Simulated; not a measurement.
# Monolayer TiSeS (1T type, a generated structure): relaxation and tunnelling images

The task: relax monolayer TiSeS (1T type, a generated structure) and compute the vacuum tail of its states by energy, as an STM tip samples it.

Method: DFT PBE+D3(BJ), scalar-relativistic, plane waves, PAW.

## (1) The structure to begin with

The structure is trigonal, space group P3m1 (No. 156). Conventional cell: a = 3.694 Å, b = 3.694 Å, c = 20.133 Å, α = 90.00°, β = 90.00°, γ = 120.00°. Around Ti (site symmetry 3m) lie 3 Se at 2.65 Å and 3 S at 2.65 Å. S (site symmetry 3m) is surrounded by 3 Ti at 2.65 Å. Se (site symmetry 3m) is surrounded by 3 Ti at 2.65 Å.

Structure file:

```cif
data_structure
_symmetry_space_group_name_H-M 'P 1'
_symmetry_Int_Tables_number 1
_cell_length_a 3.6941
_cell_length_b 3.6941
_cell_length_c 20.1332
_cell_angle_alpha 90.000
_cell_angle_beta 90.000
_cell_angle_gamma 120.000
_cell_volume 237.94
loop_
_atom_site_label
_atom_site_type_symbol
_atom_site_fract_x
_atom_site_fract_y
_atom_site_fract_z
_atom_site_occupancy
Ti1 Ti 0.00000 0.00000 0.50000 1
S1 S 0.33333 0.66667 0.57781 1
Se1 Se 0.66667 0.33333 0.42219 1
```

Free-standing sheet.

## (2) Relaxing the sheet and its cell in the plane

input.yaml reads:

```yaml
crystal:
  lattice:
    - [3.6941136, 0.0, 0.0]
    - [-1.8470568, 3.19919622, 0.0]
    - [0.0, 0.0, 20.1332032281]
  atoms:
    - { symbol: Ti, position: [0.0, 0.0, 0.5], spin: 1.0 }
    - { symbol: S, position: [0.33333333, 0.66666667, 0.5778118413] }
    - { symbol: Se, position: [0.66666667, 0.33333333, 0.4221881587] }
basis:
  ecutwfc: 420.0
  fft_grid_basis: typed
kpoints:
  mp_grid: { grid: [12, 12, 1] }
hamiltonian:
  xc: pbe
  dispersion: d3bj
scf:
  occupations: { method: gaussian, width: 0.05 }
output:
  forces: true
  eigenvalues: true
  populations: true
  stress: true
efield:
  axis: 3
  dipole_correction: true
  ramp_width: 0.04
magnetization:
  spin_polarized: true
relax:
  adjacent_minimum: "off"
  f_tol: 0.02
  max_steps: 60
  cell: { fix: [c, alpha, beta], stress_tol: 0.05 }
```

Command:

```sh
$ dft run input.yaml --threads 1 --pin off --max-ram 2211MiB --backend cpu --events-out ev --progress --plain --runs-dir out
```

What it wrote, cut to the lines that bear on the results:

```text
Warning: RAYON_NUM_THREADS=1 ignored (pool sized by the plan → 1); use --threads N
[...]
Pseudopotentials: kind: paw
Pseudopotential: Ti, paw, valence charge 12, recommended cutoff 420 eV (normal), Ti.paw
Pseudopotential: S, paw, valence charge 6, recommended cutoff 420 eV (normal), S.paw
Pseudopotential: Se, paw, valence charge 16, recommended cutoff 420 eV (normal), Se.paw
Functional definition: PBE
[...]
Crystal: 3 atoms, lattice volume = 237.938 Å³
Basis set: ecut = 420 eV, 4651 PW (Γ), exchange–correlation on 50×50×270 points (8 copies of the dense FFT grid, shifted against one another)
Bands: 22, of which v1, the nominal top of the filled ones, is band 17 counted from 1 (16 counted from 0)
Symmetry: 6 space group operations
k-points: 19 of 144 (time reversal used)
[...]
Starting moments: Σ|m| = 1 μB on 1 of 3 sites
[...]
SCF iter   1: F=—  HF=-8875.095675 eV  |F-HF|=—  |Δ(HF+E_count)|=         —  Δρ=2.35e-2 (↑2.35e-2 ↓1.14e-2)  dr2=3.40e0  dr2_m=2.34e-1  M=0.001 μB ∫|m|=0.666 μB  β_m=0.30  ethr=3.10e-3  p=-0.000 e·Å  D=-3.02e-8 V/Å  ΔV_dip=0.00 eV  dr2_dipole=8.19e-2  V_vac-E_F(+/−)=6.90/6.90 eV  [...]
spin=Collinear: Resta preconditioning applied to the charge; magnetization (m = ρ↑ − ρ↓) channel mixes plain (no charge-response kernel on spin).
[...]
spin=Collinear: LDOS preconditioning applied to the charge; magnetization (m = ρ↑ − ρ↓) channel mixes plain (no charge-response kernel on spin).
[...]
WARN: the starting moments were not kept: the SCF closed with an absolute magnetisation of 5.7e-6 μB, where they sum to 1 μB in size (1 site). That is at most 0.1 of that sum. Measured as dr2_m measures the in/out step, that magnetisation stands 4.1e-12 eV from none, at or under the [...]
E sigma→0 (E₀):  -8875.329431 eV
Entropy (-TS):   -0.001191 eV (-0.397 meV/atom)
Fermi energy:    -1.184985 eV
Dipole field:    D = -0.003720 V/Å  (p = -0.004226 e·Å, saw-weighted, corrected)
Work function:   Φ+ = 5.4655 eV   Φ− = 5.3906 eV
Levels:          The Fermi level and band energies are counted from a zero that moves with the ramp; work functions are not
[...]
--- Forces (eV/Å), atoms counted from 1 ---
  atom   1  Ti    -0.00000000    -0.00000000    -0.00291591
  atom   2  S      0.00000000    -0.00000000     0.00250702
  atom   3  Se     0.00000000     0.00000000     0.00040752
[...]
--- Stress (GPa, compression-positive) ---
       -0.004118       0.000000       0.000000
        0.000000      -0.004118       0.000000
        0.000000       0.000000      -0.001937
  P = ⅓ Tr σ = -0.0034 GPa (-0.034 kbar)
--- Band table (eV; the first three rows and the last of 38) ---
[... band rows left out ...]
[...]
--- Relaxed structure (6 steps of the walk, 6 accepted, 1 SCFs on fresh bases) ---
  F+E_penalty+E_count = -8875.33002612 eV   max|allowed force component| = 2.915e-3 eV/Å   (the final SCF, on the basis selected at the relaxed cell)
  cell:  # Å, volume = 205.5693 Å³
    - [3.4336609871344512, 1.2246860990138163e-33, -1.1496689483490604e-126]
    - [-1.7168304935672256, 2.9736376428419877, 3.801996280563391e-126]
    - [-6.265784189641597e-126, 2.030919643841478e-125, 20.1332032281]
  atoms:
    - { symbol: Ti, position: [-1.0459695753574863e-33, -1.605344852331264e-33, 0.5046624191713612] }
    - { symbol: S, position: [0.3333333333333333, 0.6666666666666666, 0.5716727665569189] }
    - { symbol: Se, position: [0.6666666666666666, 0.3333333333333333, 0.42366481427171976] }
--- Löwdin populations: 3 sites ---
  site symbol       q [e]    m [muB]
     0     Ti     11.2643    -0.0000
     1      S      6.3207     0.0000
     2     Se     16.2584     0.0000
  spilling = 0.004606 (of n_electrons = 34.000000)
```

Run time: 3.6 min. Hardware: 1 thread of Arm Neoverse V1, shared host; peak memory 0.55 GiB.

Relaxation path:

```
step  E - E(step 1) (eV/cell)  largest force component (eV/Å)
   1                   0.0000                          2.1897
   2                  -0.5168                          0.3632
   3                  -0.6715                          0.8160
   4                  -0.6983                          0.1212
   5                  -0.6991                          0.0357
   6                  -0.6992                          0.0030
   7                  -0.6984                          0.0029
```

Step 1 is the start. Step 7 repeats the geometry before it on a plane-wave basis chosen anew for that cell, so its energy need not be comparable with the rows above.


|  | before | after | change |
| --- | --- | --- | --- |
| a (Å) | 3.694 | 3.434 | -7.1 % |
| b (Å) | 3.694 | 3.434 | -7.1 % |
| γ (°) | 120.00 | 120.00 | -0.0 % |
| thickness between outer atoms (Å) | 3.133 | 2.980 | -4.9 % |

The cell repeats along c, and a dipole correction in the vacuum removes the field between the copies.

Read from this run: work function 5.47 eV (top face), 5.39 eV (bottom face).

## (3) The cell for the images

Clean surface before relaxation. Layers, bottom to top:

```csv
plane,atoms per cell,height over the lowest (Å)
1,Se,0.00
2,Ti,1.63
3,S,2.98
```

## (4) Relaxing the atoms

input.yaml reads:

```yaml
crystal:
  lattice:
    - [3.4336609871, 0.0, 0.0]
    - [-1.7168304936, 2.9736376428, 0.0]
    - [0.0, 0.0, 19.9798741827]
  atoms:
    - { symbol: Ti, position: [0.0, 0.0, 0.5070472991] }
    - { symbol: S, position: [0.3333333333, 0.6666666667, 0.5745718956] }
    - { symbol: Se, position: [0.6666666667, 0.3333333333, 0.4254281044] }
basis:
  ecutwfc: 420.0
  fft_grid_basis: typed
kpoints:
  mp_grid: { grid: [9, 9, 1] }
hamiltonian:
  xc: pbe
  dispersion: d3bj
scf:
  occupations: { method: gaussian, width: 0.05 }
output:
  forces: true
  eigenvalues: true
efield:
  axis: 3
  dipole_correction: true
  ramp_width: 0.04
relax:
  adjacent_minimum: "off"
  f_tol: 0.04
  max_steps: 40
```

Command:

```sh
$ dft run input.yaml --threads 1 --pin off --max-ram 2211MiB --backend cpu --events-out ev --progress --plain --runs-dir out
```

What it wrote, cut to the lines that bear on the results:

```text
Warning: RAYON_NUM_THREADS=1 ignored (pool sized by the plan → 1); use --threads N
[...]
[... 5 set-up lines as earlier in the session ...]
[...]
Crystal: 3 atoms, lattice volume = 204.004 Å³
Basis set: ecut = 420 eV, 3955 PW (Γ), exchange–correlation on 48×48×270 points (8 copies of the dense FFT grid, shifted against one another)
Bands: 21, of which v1, the nominal top of the filled ones, is band 17 counted from 1 (16 counted from 0)
[... 1 set-up line as earlier in the session ...]
Space group: P3m1 (ITA 156), of the structure as read, at distance tolerance 5.9e-5 Å
k-points: 12 of 81 (time reversal used)
[...]
E sigma→0 (E₀):  -8875.331113 eV
Entropy (-TS):   -0.001905 eV (-0.635 meV/atom)
Fermi energy:    -1.145954 eV
Dipole field:    D = -0.004180 V/Å  (p = -0.004713 e·Å, saw-weighted, corrected)
Work function:   Φ+ = 5.4645 eV   Φ− = 5.3810 eV
Levels:          The Fermi level and band energies are counted from a zero that moves with the ramp; work functions are not
[...]
--- Forces (eV/Å), atoms counted from 1 ---
  atom   1  Ti     0.00000000     0.00000000     0.00150676
  atom   2  S      0.00000000     0.00000000     0.01724032
  atom   3  Se    -0.00000000     0.00000000    -0.01872531
[...]
--- Band table (eV; the first three rows and the last of 12) ---
[... band rows left out ...]
[...]
--- Relaxed structure (2 steps of the walk, 2 accepted, 0 SCFs on fresh bases) ---
  F+E_penalty+E_count = -8875.33206546 eV   max|allowed force component| = 1.873e-2 eV/Å
  atoms:
    - { symbol: Ti, position: [0.0, 0.0, 0.5070472991] }
    - { symbol: S, position: [0.33333333333333326, 0.6666666666666666, 0.5745718956] }
    - { symbol: Se, position: [0.6666666666666665, 0.33333333333333337, 0.4254281044] }
```

Run time: 9.8 s. Hardware: 1 thread of Arm Neoverse V1, shared host; peak memory 0.4 GiB.

Relaxation path:

| step | E - E(step 1) (eV/cell) | largest force component (eV/Å) |
| --- | --- | --- |
| 1 | 0.0000 | 0.0187 |
| 2 | 0.0000 | 0.0187 |

Step 1 is the start.

Read from this run: work function 5.46 eV (top face), 5.38 eV (bottom face).

(Continued in part 2 of 2.)
